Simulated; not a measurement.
# TiHg: the cost of one run

Computed with an electronic-structure code (DFT PBEsol, scalar-relativistic, plane waves, PAW, unless a step's input says otherwise).

2 further runs of the same task are left out: 1 that didn't finish, 1 set aside as unsound or not needed.

### 1 Starting point

Symmetry: P4/mmm, No. 123, tetragonal system. Conventional cell: a = 3.009 Å, b = 3.009 Å, c = 4.041 Å, α = 90.00°, β = 90.00°, γ = 90.00°. Around Ti (site symmetry 4/mmm) lie 8 Hg at 2.93 Å and 4 Ti at 3.01 Å. Around Hg (site symmetry 4/mmm) lie 8 Ti at 2.93 Å and 4 Hg at 3.01 Å.

Structure file:

```cif
data_structure
_symmetry_space_group_name_H-M 'P 1'
_symmetry_Int_Tables_number 1
_cell_length_a 3.0090
_cell_length_b 3.0090
_cell_length_c 4.0410
_cell_angle_alpha 90.000
_cell_angle_beta 90.000
_cell_angle_gamma 90.000
_cell_volume 36.59
loop_
_atom_site_label
_atom_site_type_symbol
_atom_site_fract_x
_atom_site_fract_y
_atom_site_fract_z
_atom_site_occupancy
Ti1 Ti 0.50000 0.50000 0.50000 1
Hg1 Hg 0.00000 0.00000 0.00000 1
```

The structure comes from the Crystallography Open Database.

### 2 A change within the space group

Against the listed cell: strain xx, yy, zz, yz, xz, xy = +0.8, +0.8, -5.2, +0.0, +0.0, +0.0 %.

Contents of input.yaml:

```yaml
crystal:
  lattice:
    - [3.03207903, 0.0, 0.0]
    - [0.0, 3.03207903, 0.0]
    - [0.0, 0.0, 3.82953447]
  atoms:
    - { symbol: Ti, position: [0.5, 0.5, 0.5] }
    - { symbol: Hg, position: [0.0, 0.0, 0.0] }
basis:
  ecutwfc: 420
kpoints:
  mp_grid: { grid: [14, 14, 10] }
hamiltonian:
  xc: pbesol
scf:
  occupations: { method: gaussian, width: 0.1 }
output:
  forces: true
  stress: true
  eigenvalues: true
  write_density: true
  write_potential: true
  elf: true
  volumetric_format: npy
```

The run is started by

```console
> dft run input.yaml --threads 1 --pin off --max-ram 1331MiB --backend cpu --events-out ev --progress --plain --runs-dir out
```

Q: Estimate wall time and peak memory on 1 thread of an x86-64 CPU, shared host.

About 21 s, with a peak of 0.43 GiB.
